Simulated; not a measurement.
Input of a run:

Contents of input.yaml:

```yaml
crystal:
  lattice:
    - [0.0, 2.74797926, 2.74797926]
    - [2.74797926, 0.0, 2.74797926]
    - [2.74797926, 2.74797926, 0.0]
  atoms:
    - { symbol: W, position: [0.0, 0.0, 0.0] }
    - { symbol: Au, position: [0.75, 0.75, 0.75] }
hamiltonian:
  xc: pbe
  pseudopotentials: { kind: paw }
kpoints:
  mp_grid: { grid: [8, 8, 8] }
scf:
  occupations: { method: gaussian, width: 0.025 }
output:
  forces: true
  stress: true
  eigenvalues: true
```

Potentials or basis: built-in PAW.

Command:

```bash
$ dft run input.yaml --threads 2 --pin off --max-ram 5632MiB --backend cpu --events-out ev --progress --plain --runs-dir out
```

**Question.** Predict the pressure.

**Answer.** 32.7 GPa.

**Question.** What does it give for the band gap on the k mesh?

**Answer.** None (metal or under the smearing width).

Caveat: the pressure on the cell as given is tens of GPa. The run has no spin-orbit coupling, so splittings on Au, W are missing.

The PBE single point behind this (2 atoms in its input) took 1.4 s of wall time on 2 threads of Arm Neoverse V1, with a peak memory of 0.32 GiB. The host was shared with other jobs. The program was a development build.
